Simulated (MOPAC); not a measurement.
# MNDO run of GeSiH5Cl (SMILES [SiH3][GeH2][Cl])

Aim: the vertical ionisation energy of GeSiH5Cl at MNDO, from 2 runs. 

The calculation is run with MOPAC 23.2.5.

5 further runs of the same task are left out: 5 set aside as unsound or not needed.

**1. The system as given**

The species is GeSiH5Cl (8 atoms), meant as a singlet with charge 0. As SMILES, `[SiH3][GeH2][Cl]`. The shape was relaxed beforehand at MNDO.

Bond lengths: Si1–Ge2 2.367 Å, Ge2–Cl3 2.240 Å, Si1–H4 1.376 Å, Si1–H5 1.374 Å, Si1–H6 1.374 Å, Ge2–H7 1.478 Å, Ge2–H8 1.478 Å. Some angles: Si1–Ge2–Cl3 108.6°, Si1–Ge2–H7 113.8°, Si1–Ge2–H8 113.9°, Cl3–Ge2–H7 105.4°, Cl3–Ge2–H8 105.4°, Ge2–Si1–H4 108.4°, Ge2–Si1–H5 111.0°, Ge2–Si1–H6 111.1°, H7–Ge2–H8 108.9°, H4–Si1–H5 108.4°.

**2. The harmonic vibrations at MNDO**

job.mop

```
MNDO THERMO FORCE SINGLET AUX(PRECISION=6) T=10M THREADS=1
MNDO frequencies
[SiH3][GeH2][Cl]
Si    -0.880152 +1     0.814826 +1    -0.314528 +1
Ge     0.722116 +1    -0.876855 +1     0.103110 +1
Cl     2.020361 +1    -0.226160 +1     1.808044 +1
H     -1.694085 +1     0.398548 +1    -1.343430 +1
H     -0.270856 +1     1.988016 +1    -0.689667 +1
H     -1.661353 +1     1.041864 +1     0.792836 +1
H      1.645574 +1    -1.116591 +1    -1.025285 +1
H      0.135928 +1    -2.165988 +1     0.524964 +1
```

Command:

```
mopac job.mop
```

job.out:

```text
MOPAC v23.2.5
MNDO CALCULATION RESULTS
[...]
           Empirical Formula: H5 Si Ge Cl  =     8 atoms
      MOLECULAR POINT GROUP   :   Cs
[...]
 DIPOLE           X         Y         Z       TOTAL
 POINT-CHG.    -2.482    -3.169     0.004     4.026
 HYBRID         0.556     0.099    -0.002     0.564
 SUM           -1.927    -3.071     0.003     3.625
          GRADIENT NORM =   0.04973
[...]
          ZERO POINT ENERGY      26.296 KCAL/MOL
[...]
 FREQUENCY            96.50         Si1 -- Ge2         +30.2% (329.7%)      1.6%
[...]
 FREQUENCY           109.92         Si1 -- H 6         +33.8% (378.5%)      0.2%
[...]
 FREQUENCY          2118.49         Ge2 -- H 7         +50.0% ( 70.3%)     99.1%
[...]
 FREQUENCY          2342.91         Si1 -- H 4         +61.3% ( 79.1%)     99.3%
[...]
 FREQUENCY          2343.68         Si1 -- H 5         +49.9% ( 71.4%)     98.6%
[...]
 FREQUENCY          2364.95         Si1 -- H 4         +38.6% ( 61.1%)     98.7%
[...]
   TEMP. (K)   PARTITION FUNCTION   H.O.F.    ENTHALPY  HEAT CAPACITY ENTROPY
                                   KCAL/MOL   CAL/MOLE    CAL/K/MOL  CAL/K/MOL
 298.00  VIB.     0.1754D+02                  2219.4533    15.1379    13.1399
         ROT.     0.1817D+06                   888.2803     2.9808    27.0464
         INT.     0.3187D+07                  3107.7336    18.1187    40.1863
         TRA.     0.1622D+28                  1480.4672     4.9680    40.7435
         TOT.                       -8.336    4588.2007    23.0867    80.9298
 200.00  VIB.     0.5220D+01                   952.7493    10.4695     8.0474
         ROT.     0.9992D+05                   596.1613     2.9808    25.8577
[...]
           FORCE CONSTANT IN CARTESIAN COORDINATES (Millidynes/A)
    ATOM   CHEMICAL       X               Y               Z
   NUMBER   SYMBOL  FORCE CONSTANT  FORCE CONSTANT  FORCE CONSTANT
      1      Si        3.155361        4.695910        4.785322
      2      Ge        3.191153        3.471109        3.936751
      3      Cl        0.340163        2.137474        0.121714
      4       H        0.543238        2.900790        0.314080
      5       H        0.607043        0.890707        2.241122
      6       H        0.607034        0.890624        2.241214
      7       H        0.610962        0.666532        1.819886
      8       H        0.610970        0.666596        1.819813
[...]
 * JOB ENDED NORMALLY *
[...]
```

It took 0.1 s on 1 thread of Intel Xeon Platinum 8375C at 2.90GHz (Ice Lake), shared host.

**3. The doublet cation: a single-point energy at MNDO**

run.mop

```
MNDO DOUBLET CHARGE=1 DISP 1SCF AUX(PRECISION=9) THREADS=1


Si    -0.880152 +1     0.814826 +1    -0.314528 +1
Ge     0.722116 +1    -0.876855 +1     0.103110 +1
Cl     2.020361 +1    -0.226160 +1     1.808044 +1
H     -1.694085 +1     0.398548 +1    -1.343430 +1
H     -0.270856 +1     1.988016 +1    -0.689667 +1
H     -1.661353 +1     1.041864 +1     0.792836 +1
H      1.645574 +1    -1.116591 +1    -1.025285 +1
H      0.135928 +1    -2.165988 +1     0.524964 +1
```

Command:

```
mopac run.mop
```

run.out:

```text
MOPAC v23.2.5
MNDO CALCULATION RESULTS
[...]
           Empirical Formula: H5 Si Ge Cl  =     8 atoms
      MOLECULAR POINT GROUP   :   Cs
[...]
     SCF FIELD WAS ACHIEVED
[...]
                              SUM =        219.87753 KCAL/MOL = FINAL HEAT OF FORMATION
          TOTAL ENERGY            =       -583.33785 EV
          ELECTRONIC ENERGY       =      -1352.92242 EV
          CORE-CORE REPULSION     =        769.58457 EV
          COSMO AREA              =        137.26 SQUARE ANGSTROMS
          COSMO VOLUME            =        131.97 CUBIC ANGSTROMS
          IONIZATION POTENTIAL    =         16.219661 EV
          ALPHA SOMO LUMO (EV)    =        -16.220 -7.271
          BETA  SOMO LUMO (EV)    =        -16.838 -9.685
          NO. OF ALPHA ELECTRONS  =         10
          NO. OF BETA  ELECTRONS  =          9
          MOLECULAR WEIGHT        =        141.1680         POINT GROUP:  Cs
[...]
                             CARTESIAN COORDINATES
   1   Si       -0.880152000     0.814826000    -0.314528000
   2   Ge        0.722116000    -0.876855000     0.103110000
   3   Cl        2.020361000    -0.226160000     1.808044000
   4    H       -1.694085000     0.398548000    -1.343430000
   5    H       -0.270856000     1.988016000    -0.689667000
   6    H       -1.661353000     1.041864000     0.792836000
   7    H        1.645574000    -1.116591000    -1.025285000
   8    H        0.135928000    -2.165988000     0.524964000
           Empirical Formula: H5 Si Ge Cl  =     8 atoms
      MOLECULAR POINT GROUP   :   Cs
[...]
              NET ATOMIC CHARGES AND DIPOLE CONTRIBUTIONS
  ATOM NO.   TYPE          CHARGE      No. of ELECS.   s-Pop       p-Pop
    1         Si           1.339348        2.6607     1.12175     1.53891
    2         Ge           1.297846        2.7022     1.00467     1.69748
    3         Cl          -0.376424        7.3764     1.98946     5.38696
    4          H          -0.259205        1.2592     1.25920
    5          H          -0.252684        1.2527     1.25268
    6          H          -0.252510        1.2525     1.25251
    7          H          -0.248195        1.2482     1.24820
    8          H          -0.248177        1.2482     1.24818
 DIPOLE           X         Y         Z       TOTAL
 POINT-CHG.    -5.801     1.580    -4.581     7.558
 HYBRID         0.116     0.028     0.132     0.178
 SUM           -5.684     1.608    -4.449     7.395
[...]
                    (S**2)  =    0.753828
[...]
 * JOB ENDED NORMALLY *
[...]
```

It took 0.04 s on 1 thread of Intel Xeon Platinum 8375C at 2.90GHz (Ice Lake), shared host.

**4. Results**

Level: MNDO.

| quantity | value |
| --- | --- |
| run 2, MNDO: heat of formation | -8.3 kcal/mol |
| run 2, MNDO: lowest harmonic wavenumber | 96 cm⁻¹ |
| run 2, MNDO: highest harmonic wavenumber | 2365 cm⁻¹ |
| run 2, MNDO: zero-point energy | 110.0 kJ/mol |
| doublet cation: total energy | -21.43727 Eh |
| doublet cation: HOMO energy (over α and β) | -16.22 eV |
| doublet cation: LUMO energy (over α and β) | -9.69 eV |
| doublet cation: heat of formation | 219.9 kcal/mol |
| doublet cation: ⟨S²⟩ | 0.754 |
| vertical ionisation energy (to the doublet cation) | 9.896 eV |

What this shows: The vertical ionisation energy comes to 9.90 eV (955 kJ/mol). All 18 modes (run 2, MNDO) are real, so the shape is a minimum at this level.
